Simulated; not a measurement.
This session for a ladder of basis sets of NaSr with the program, Python API holds a mistake.

Notebook, run cell by cell (the value of a cell's last expression is shown):

```python
import dft as az
```

```python
geometry_ang = [
    ("Na", (0.0, 0.0, 0.0)),
    ("Sr", (0.0, 0.0, 3.285)),
]
mol = az.Crystal.molecule()
for symbol, xyz in geometry_ang:
    mol = mol.atom(symbol, xyz)
```

```python
calc = mol.calculation()
calc = calc.functional("hf")
calc = calc.spin("collinear", total=5)
```

```python
energies = {}
for basis in ["def2-SVP", "def2-SVPD", "def2-TZVP", "def2-TZVPP"]:
    report = calc.basis(gaussian=basis).run(threads=1, backend="cpu").report
    size = report["n_frozen"] + report["n_occupied"][0] + report["n_virtual"][0]
    energies[basis] = (report["reference_energy_ev"] / 27.211386246, report["free_energy_ev"] / 27.211386246)
    print(f"{basis:14s} {size:4d} orbitals  reference {energies[basis][0]:14.6f} Ha  total {energies[basis][1]:14.6f} Ha")
```

    def2-SVP         38 orbitals  reference    -191.308379 Ha  total    -191.308379 Ha
    def2-SVPD        44 orbitals  reference    -191.308664 Ha  total    -191.308664 Ha
    def2-TZVP        65 orbitals  reference    -191.384951 Ha  total    -191.384951 Ha
    def2-TZVPP       72 orbitals  reference    -191.388578 Ha  total    -191.388578 Ha

```python
last = energies["def2-TZVPP"][1]
for basis, (_, total) in energies.items():
    print(f"{basis:14s} lies {27.211386 * (total - last):9.4f} eV above def2-TZVPP")
```

    def2-SVP       lies    2.1823 eV above def2-TZVPP
    def2-SVPD      lies    2.1746 eV above def2-TZVPP
    def2-TZVP      lies    0.0987 eV above def2-TZVPP
    def2-TZVPP     lies    0.0000 eV above def2-TZVPP

The session ran to its end, but the result can't be trusted. Why?

The fault: the spin state is higher than the ground state's. The correction:

```diff
--- before
+++ after
@@
 calc = calc.functional("hf")
-calc = calc.spin("collinear", total=5)
+calc = calc.spin("collinear", total=1)
```

The cells in order, each with its output:

(earlier cells as before)

**Cell 3**
```python
calc = mol.calculation()
calc = calc.functional("hf")
calc = calc.spin("collinear", total=1)
```

**Cell 4**
```python
energies = {}
for basis in ["def2-SVP", "def2-SVPD", "def2-TZVP", "def2-TZVPP"]:
    report = calc.basis(gaussian=basis).run(threads=1, backend="cpu").report
    size = report["n_frozen"] + report["n_occupied"][0] + report["n_virtual"][0]
    energies[basis] = (report["reference_energy_ev"] / 27.211386246, report["free_energy_ev"] / 27.211386246)
    print(f"{basis:14s} {size:4d} orbitals  reference {energies[basis][0]:14.6f} Ha  total {energies[basis][1]:14.6f} Ha")
```
Output:
```text
def2-SVP         38 orbitals  reference    -192.120746 Ha  total    -192.120746 Ha
def2-SVPD        44 orbitals  reference    -192.120958 Ha  total    -192.120958 Ha
def2-TZVP        65 orbitals  reference    -192.189319 Ha  total    -192.189319 Ha
def2-TZVPP       72 orbitals  reference    -192.189336 Ha  total    -192.189336 Ha
```

**Cell 5**
```python
last = energies["def2-TZVPP"][1]
for basis, (_, total) in energies.items():
    print(f"{basis:14s} lies {27.211386 * (total - last):9.4f} eV above def2-TZVPP")
```
Output:
```text
def2-SVP       lies    1.8664 eV above def2-TZVPP
def2-SVPD      lies    1.8606 eV above def2-TZVPP
def2-TZVP      lies    0.0005 eV above def2-TZVPP
def2-TZVPP     lies    0.0000 eV above def2-TZVPP
```

Caveats:
- The drop along the ladder measures the basis error, and is no property of the molecule.
- The geometry is a force-field or estimated start, not a minimum of this method, and the last set is no limit. Much of the fall in a total is atomic energy, which cancels in bond and reaction energies.
- def2 sets replace the cores of elements past krypton by effective core potentials.
- The run takes the species as open-shell (spin multiplicity 2), which needn't be its ground state.
- The expectation value of S² is noticeably off S(S+1) in at least one run, so that state is spin-contaminated.
- The spin state was assumed, and another may lie lower.
- Run time: 7.4 s on 1 thread of Arm Neoverse V1 (shared host), peak memory 0.21 GiB.
